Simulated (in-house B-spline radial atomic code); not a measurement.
# Lr⁷⁸⁺: excited configurations in jj coupling

Aim: the energies of several excited configurations of Lr⁷⁸⁺ above a reference configuration, each from its own self-consistent run.

Program: in-house B-spline radial atomic code version 1. Level of theory: Dirac-Hartree-Fock, average of configuration, Fermi nucleus, basis-set limit. These are calculated values, not measurements, unless marked.

## 1. What is computed

```
element       : lawrencium (Z = 103)
charge        : +78
electrons     : 25
configuration : 1s2 2s2 2p6 3s2 3p6 3d-4 3d+3
Hamiltonian   : Dirac-Coulomb
nucleus       : Fermi, rms radius 5.947 fm
```

In configurations, a minus sign after the shell means j = l − 1/2 and a plus sign j = l + 1/2; the count of electrons follows.

Settings, as recorded:

```ini
Z = 103
electrons = 25.0
configuration = 1s2 2s2 2p6 3s2 3p6 3d-4 3d+3
hamiltonian = dirac
method = hf
spin_polarised = False
nucleus = fermi
rms_radius = 5.946506266393366
mass_number = 266
atomic_mass = 266.119874
speed_of_light = 137.035999084
```

The reference is known from an earlier run: -30988.612823 hartree in all. Up to eight levels, counted from the top:

```
orbital  occupation  energy (eV)  <r> (bohr)
  2s1/2           2     -36380.9     0.04684
  2p1/2           2     -35453.5     0.03724
  2p3/2           4     -28543.0     0.04888
  3s1/2           2     -13583.0      0.1198
  3p1/2           2     -13195.6      0.1114
  3p3/2           4     -11406.7      0.1302
  3d3/2           4     -10872.2      0.1109
  3d5/2           3     -10527.1      0.1163
```

## 2. Configuration 1s2 2s2 2p6 3s2 3p-1 3p+4 3d-3 3d+4 5f-1

Settings: those of step 1 with these lines changed.

```diff
@@ -2,3 +2,3 @@
 electrons = 25.0
-configuration = 1s2 2s2 2p6 3s2 3p6 3d-4 3d+3
+configuration = 1s2 2s2 2p6 3s2 3p-1 3p+4 3d-3 3d+4 5f-1
 hamiltonian = dirac
```

Results of the run (chosen fields of its result record, rounded):

```text
status: converged
iterations: 7
energy [hartree]: {"total": -30620.7210775, "kinetic": 41808.4952954, "nuclear": -75615.8141397, "coulomb": 3502.22928223, "exact_exchange": -315.63151537}
breit [hartree]: {"gaunt": 54.87251, "retardation": -5.297423, "frequency_dependence": -1.6916}
qed [hartree]: {"self_energy": 55.54224, "uehling": -16.83003, "wichmann_kroll": 1.002757}
recoil [hartree]: 0.03836643
total_with_corrections [hartree]: -30533.08425
orbitals [hartree, bohr; first row names the columns]:
  - ["name", "occ", "eps", "<r>"]
  - ["1s1/2", 2.0, -5904.4971, 0.011426]
  - ["2s1/2", 2.0, -1344.0023, 0.046797]
  - ["2p1/2", 2.0, -1309.647, 0.037225]
  - ["2p3/2", 4.0, -1056.076, 0.048819]
  - ["3s1/2", 2.0, -502.96, 0.11951]
  - ["3p1/2", 1.0, -489.29139, 0.11099]
  - ["3p3/2", 4.0, -423.32548, 0.12962]
  - ["3d3/2", 3.0, -403.55655, 0.11039]
  - ["3d5/2", 4.0, -391.34206, 0.11573]
  - ["5f5/2", 1.0, -128.97536, 0.38135]
sum_r [bohr^k]: {"-1": 734.5173, "1": 2.430102, "2": 0.4165862}
energy_minus_base [hartree]: 367.891746
energy_minus_base_with_corrections [hartree]: 366.213263
```

Wall time 0.38 s (1 thread, shared host).

energy_minus_base is the energy less that of the reference run.

## 3. 1s2 2s2 2p6 3s2 3p-2 3p+3 3d-1 3d+6 7d-1

Settings: those of step 2 with these lines changed.

```diff
@@ -2,3 +2,3 @@
 electrons = 25.0
-configuration = 1s2 2s2 2p6 3s2 3p-1 3p+4 3d-3 3d+4 5f-1
+configuration = 1s2 2s2 2p6 3s2 3p-2 3p+3 3d-1 3d+6 7d-1
 hamiltonian = dirac
```

From the record:

```text
status: converged
iterations: 11
energy [hartree]: {"total": -30598.9829117, "kinetic": 41940.1044167, "nuclear": -75695.5110487, "coulomb": 3479.63836137, "exact_exchange": -323.214641098}
breit [hartree]: {"gaunt": 55.17461, "retardation": -5.29101, "frequency_dependence": -1.584727}
qed [hartree]: {"self_energy": 55.665, "uehling": -16.90228, "wichmann_kroll": 1.007793}
recoil [hartree]: 0.03768086
total_with_corrections [hartree]: -30510.8758462
orbitals [hartree, bohr; first row names the columns]:
  - ["name", "occ", "eps", "<r>"]
  - ["1s1/2", 2.0, -5904.736, 0.011427]
  - ["2s1/2", 2.0, -1345.2623, 0.046806]
  - ["2p1/2", 2.0, -1310.9311, 0.037165]
  - ["2p3/2", 4.0, -1057.5859, 0.048883]
  - ["3s1/2", 2.0, -504.29546, 0.11948]
  - ["3p1/2", 2.0, -489.10926, 0.11111]
  - ["3p3/2", 3.0, -425.19777, 0.12951]
  - ["3d3/2", 1.0, -404.44204, 0.11138]
  - ["3d5/2", 6.0, -392.5597, 0.11568]
  - ["7d3/2", 1.0, -68.15371, 0.83885]
sum_r [bohr^k]: {"-1": 735.2923, "1": 2.880374, "2": 1.042319}
energy_minus_base [hartree]: 389.629911
energy_minus_base_with_corrections [hartree]: 388.421667
```

It took 0.5 s on 1 thread, shared host.

## 4. Run with 1s2 2s2 2p6 3s2 3p-2 3p+3 3d-4 3d+3 7p-1

Settings: those of step 3 with these lines changed.

```diff
@@ -2,3 +2,3 @@
 electrons = 25.0
-configuration = 1s2 2s2 2p6 3s2 3p-2 3p+3 3d-1 3d+6 7d-1
+configuration = 1s2 2s2 2p6 3s2 3p-2 3p+3 3d-4 3d+3 7p-1
 hamiltonian = dirac
```

From the record:

```text
status: converged
iterations: 7
energy [hartree]: {"total": -30642.2791808, "kinetic": 42073.6222966, "nuclear": -75893.3474344, "coulomb": 3499.02765973, "exact_exchange": -321.58170266}
breit [hartree]: {"gaunt": 55.77174, "retardation": -5.300612, "frequency_dependence": -1.555354}
qed [hartree]: {"self_energy": 55.59053, "uehling": -16.90392, "wichmann_kroll": 1.007957}
recoil [hartree]: 0.03760055
total_with_corrections [hartree]: -30553.6312433
orbitals [hartree, bohr; first row names the columns]:
  - ["name", "occ", "eps", "<r>"]
  - ["1s1/2", 2.0, -5902.8663, 0.011428]
  - ["2s1/2", 2.0, -1343.8906, 0.046821]
  - ["2p1/2", 2.0, -1310.2307, 0.037214]
  - ["2p3/2", 4.0, -1055.6537, 0.048877]
  - ["3s1/2", 2.0, -503.7958, 0.11955]
  - ["3p1/2", 2.0, -490.21135, 0.11109]
  - ["3p3/2", 3.0, -424.11118, 0.1297]
  - ["3d3/2", 4.0, -404.8857, 0.1105]
  - ["3d5/2", 3.0, -391.86095, 0.11584]
  - ["7p1/2", 1.0, -72.769811, 0.80088]
sum_r [bohr^k]: {"-1": 737.2131, "1": 2.827205, "2": 0.9635928}
energy_minus_base [hartree]: 346.333642
energy_minus_base_with_corrections [hartree]: 345.66627
```

Wall time 0.36 s (1 thread, shared host).

## 5. Configuration 1s2 2s2 2p6 3s2 3p6 3d+6 5p+1

Settings: those of step 4 with these lines changed.

```diff
@@ -2,3 +2,3 @@
 electrons = 25.0
-configuration = 1s2 2s2 2p6 3s2 3p-2 3p+3 3d-4 3d+3 7p-1
+configuration = 1s2 2s2 2p6 3s2 3p6 3d+6 5p+1
 hamiltonian = dirac
```

From the record:

```text
status: converged
iterations: 7
energy [hartree]: {"total": -30691.2539008, "kinetic": 42041.6373959, "nuclear": -75906.8083489, "coulomb": 3506.50227722, "exact_exchange": -332.585225003}
breit [hartree]: {"gaunt": 55.59058, "retardation": -5.376636, "frequency_dependence": -1.694519}
qed [hartree]: {"self_energy": 55.84287, "uehling": -16.90318, "wichmann_kroll": 1.008037}
recoil [hartree]: 0.03798995
total_with_corrections [hartree]: -30602.7487546
orbitals [hartree, bohr; first row names the columns]:
  - ["name", "occ", "eps", "<r>"]
  - ["1s1/2", 2.0, -5903.0491, 0.011429]
  - ["2s1/2", 2.0, -1344.6732, 0.04681]
  - ["2p1/2", 2.0, -1309.832, 0.037167]
  - ["2p3/2", 4.0, -1057.2514, 0.048848]
  - ["3s1/2", 2.0, -503.91876, 0.11943]
  - ["3p1/2", 2.0, -487.90002, 0.11109]
  - ["3p3/2", 4.0, -424.34355, 0.12947]
  - ["3d5/2", 6.0, -392.16895, 0.11559]
  - ["5p3/2", 1.0, -139.19725, 0.41294]
sum_r [bohr^k]: {"-1": 737.3437, "1": 2.47161, "2": 0.4456457}
energy_minus_base [hartree]: 297.358922
energy_minus_base_with_corrections [hartree]: 296.548759
```

Wall time 0.25 s (1 thread, shared host).

## 6. Configuration 1s2 2s2 2p6 3s2 3p6 3d-1 3d+5 4d-1

Settings: those of step 5 with these lines changed.

```diff
@@ -2,3 +2,3 @@
 electrons = 25.0
-configuration = 1s2 2s2 2p6 3s2 3p6 3d+6 5p+1
+configuration = 1s2 2s2 2p6 3s2 3p6 3d-1 3d+5 4d-1
 hamiltonian = dirac
```

From the record:

```text
status: converged
iterations: 16
energy [hartree]: {"total": -30778.906472, "kinetic": 42160.2968622, "nuclear": -76164.9038189, "coulomb": 3550.78903613, "exact_exchange": -325.08855146}
breit [hartree]: {"gaunt": 55.73606, "retardation": -5.384906, "frequency_dependence": -1.667897}
qed [hartree]: {"self_energy": 55.78245, "uehling": -16.90059, "wichmann_kroll": 1.007857}
recoil [hartree]: 0.03792994
total_with_corrections [hartree]: -30690.2955663
orbitals [hartree, bohr; first row names the columns]:
  - ["name", "occ", "eps", "<r>"]
  - ["1s1/2", 2.0, -5900.4583, 0.011428]
  - ["2s1/2", 2.0, -1342.1697, 0.046818]
  - ["2p1/2", 2.0, -1307.62, 0.037187]
  - ["2p3/2", 4.0, -1054.5194, 0.048854]
  - ["3s1/2", 2.0, -502.06637, 0.11953]
  - ["3p1/2", 2.0, -486.57302, 0.11116]
  - ["3p3/2", 4.0, -422.32758, 0.12965]
  - ["3d3/2", 1.0, -371.43885, 0.15871]
  - ["3d5/2", 5.0, -390.20565, 0.11575]
  - ["4d3/2", 1.0, -245.57652, 0.18849]
sum_r [bohr^k]: {"-1": 739.8494, "1": 2.292232, "2": 0.3170861}
energy_minus_base [hartree]: 209.706351
energy_minus_base_with_corrections [hartree]: 209.001947
```

Run time: 0.61 s. Hardware: 1 thread, shared host.

## 7. 1s2 2s2 2p6 3s2 3p6 3d-2 3d+5

Settings: those of step 6 with these lines changed.

```diff
@@ -2,3 +2,3 @@
 electrons = 25.0
-configuration = 1s2 2s2 2p6 3s2 3p6 3d-1 3d+5 4d-1
+configuration = 1s2 2s2 2p6 3s2 3p6 3d-2 3d+5
 hamiltonian = dirac
```

From the record:

```text
status: converged
iterations: 7
energy [hartree]: {"total": -30963.8636295, "kinetic": 42356.0488646, "nuclear": -76626.1837089, "coulomb": 3638.1220738, "exact_exchange": -331.850859063}
breit [hartree]: {"gaunt": 56.12856, "retardation": -5.431877, "frequency_dependence": -1.665183}
qed [hartree]: {"self_energy": 55.75873, "uehling": -16.89507, "wichmann_kroll": 1.007532}
recoil [hartree]: 0.03791538
total_with_corrections [hartree]: -30874.9230222
orbitals [hartree, bohr; first row names the columns]:
  - ["name", "occ", "eps", "<r>"]
  - ["1s1/2", 2.0, -5895.9071, 0.011428]
  - ["2s1/2", 2.0, -1337.8473, 0.046835]
  - ["2p1/2", 2.0, -1303.3202, 0.037208]
  - ["2p3/2", 4.0, -1050.1826, 0.04888]
  - ["3s1/2", 2.0, -499.46904, 0.1198]
  - ["3p1/2", 2.0, -484.17599, 0.11142]
  - ["3p3/2", 4.0, -419.88075, 0.13005]
  - ["3d3/2", 2.0, -399.70032, 0.11087]
  - ["3d5/2", 5.0, -387.29986, 0.11622]
sum_r [bohr^k]: {"-1": 744.3277, "1": 2.171957, "2": 0.268557}
energy_minus_base [hartree]: 24.7491935
energy_minus_base_with_corrections [hartree]: 24.3744913
```

Wall time 0.28 s (1 thread, shared host).

## 8. Configuration 1s2 2s2 2p6 3s2 3p6 3d-1 3d+6

Settings: those of step 7 with these lines changed.

```diff
@@ -2,3 +2,3 @@
 electrons = 25.0
-configuration = 1s2 2s2 2p6 3s2 3p6 3d-2 3d+5
+configuration = 1s2 2s2 2p6 3s2 3p6 3d-1 3d+6
 hamiltonian = dirac
```

From the record:

```text
status: converged
iterations: 7
energy [hartree]: {"total": -30951.7001317, "kinetic": 42318.0891333, "nuclear": -76569.0913149, "coulomb": 3636.37452866, "exact_exchange": -337.072478713}
breit [hartree]: {"gaunt": 56.02454, "retardation": -5.430081, "frequency_dependence": -1.674365}
qed [hartree]: {"self_energy": 55.78759, "uehling": -16.896, "wichmann_kroll": 1.007583}
recoil [hartree]: 0.0379337
total_with_corrections [hartree]: -30862.8429339
orbitals [hartree, bohr; first row names the columns]:
  - ["name", "occ", "eps", "<r>"]
  - ["1s1/2", 2.0, -5896.4706, 0.011428]
  - ["2s1/2", 2.0, -1338.282, 0.046831]
  - ["2p1/2", 2.0, -1303.5314, 0.037191]
  - ["2p3/2", 4.0, -1050.8053, 0.048883]
  - ["3s1/2", 2.0, -499.61882, 0.11977]
  - ["3p1/2", 2.0, -483.79674, 0.11143]
  - ["3p3/2", 4.0, -420.22547, 0.12999]
  - ["3d3/2", 1.0, -399.77585, 0.11083]
  - ["3d5/2", 6.0, -387.51668, 0.11617]
sum_r [bohr^k]: {"-1": 743.7735, "1": 2.176641, "2": 0.2696719}
energy_minus_base [hartree]: 36.9126913
energy_minus_base_with_corrections [hartree]: 36.4545796
```

It took 0.27 s on 1 thread, shared host.

## 9. Run with 1s2 2s2 2p6 3s2 3p6 3d-3 3d+4

Settings: those of step 8 with these lines changed.

```diff
@@ -2,3 +2,3 @@
 electrons = 25.0
-configuration = 1s2 2s2 2p6 3s2 3p6 3d-1 3d+6
+configuration = 1s2 2s2 2p6 3s2 3p6 3d-3 3d+4
 hamiltonian = dirac
```

From the record:

```text
status: converged
iterations: 7
energy [hartree]: {"total": -30976.1679213, "kinetic": 42394.1176236, "nuclear": -76683.4094524, "coulomb": 3644.19064879, "exact_exchange": -331.066741378}
breit [hartree]: {"gaunt": 56.30201, "retardation": -5.43371, "frequency_dependence": -1.656069}
qed [hartree]: {"self_energy": 55.72993, "uehling": -16.89415, "wichmann_kroll": 1.007481}
recoil [hartree]: 0.037897
total_with_corrections [hartree]: -30887.074535
orbitals [hartree, bohr; first row names the columns]:
  - ["name", "occ", "eps", "<r>"]
  - ["1s1/2", 2.0, -5895.3423, 0.011428]
  - ["2s1/2", 2.0, -1337.4112, 0.04684]
  - ["2p1/2", 2.0, -1303.1073, 0.037224]
  - ["2p3/2", 4.0, -1049.5588, 0.048878]
  - ["3s1/2", 2.0, -499.31848, 0.11982]
  - ["3p1/2", 2.0, -484.55411, 0.11142]
  - ["3p3/2", 4.0, -419.53532, 0.13012]
  - ["3d3/2", 3.0, -399.62384, 0.1109]
  - ["3d5/2", 4.0, -387.08228, 0.11627]
sum_r [bohr^k]: {"-1": 744.8833, "1": 2.167243, "2": 0.2674331}
energy_minus_base [hartree]: 12.4449017
energy_minus_base_with_corrections [hartree]: 12.2229785
```

Wall time 0.28 s (1 thread, shared host).

## 10. The excitation energies

| net move | configuration | energy above the reference (eV) | with Breit, QED, recoil (eV) | largest <r> (bohr) |
| --- | --- | --- | --- | --- |
| 3d3/2 → 3d5/2 | 1s2 2s2 2p6 3s2 3p6 3d-3 3d+4 | 338.64 | 332.60 | 0.130 |
| 2×3d3/2 → 2×3d5/2 | 1s2 2s2 2p6 3s2 3p6 3d-2 3d+5 | 673.46 | 663.26 | 0.130 |
| 3×3d3/2 → 3×3d5/2 | 1s2 2s2 2p6 3s2 3p6 3d-1 3d+6 | 1004.45 | 991.98 | 0.130 |
| 3×3d3/2 → 2×3d5/2, 4d3/2 | 1s2 2s2 2p6 3s2 3p6 3d-1 3d+5 4d-1 | 5706.40 | 5687.23 | 0.188 |
| 4×3d3/2 → 3×3d5/2, 5p3/2 | 1s2 2s2 2p6 3s2 3p6 3d+6 5p+1 | 8091.55 | 8069.50 | 0.413 |
| 3p3/2 → 7p1/2 | 1s2 2s2 2p6 3s2 3p-2 3p+3 3d-4 3d+3 7p-1 | 9424.22 | 9406.06 | 0.801 |
| 3d3/2, 3p1/2 → 3d5/2, 5f5/2 | 1s2 2s2 2p6 3s2 3p-1 3p+4 3d-3 3d+4 5f-1 | 10010.8 | 9965.17 | 0.381 |
| 3×3d3/2, 3p3/2 → 3×3d5/2, 7d3/2 | 1s2 2s2 2p6 3s2 3p-2 3p+3 3d-1 3d+6 7d-1 | 10602.4 | 10569.5 | 0.839 |

What this shows: The energies run from 338.64 eV (3d3/2 → 3d5/2) to 10602.4 eV (3×3d3/2, 3p3/2 → 3×3d5/2, 7d3/2). Two partly filled shells share a symmetry and can mix in the average, which may lower the energy, for: 3×3d3/2 → 2×3d5/2, 4d3/2; 3×3d3/2, 3p3/2 → 3×3d5/2, 7d3/2. These are averages over configurations, without correlation, not spectroscopic levels.
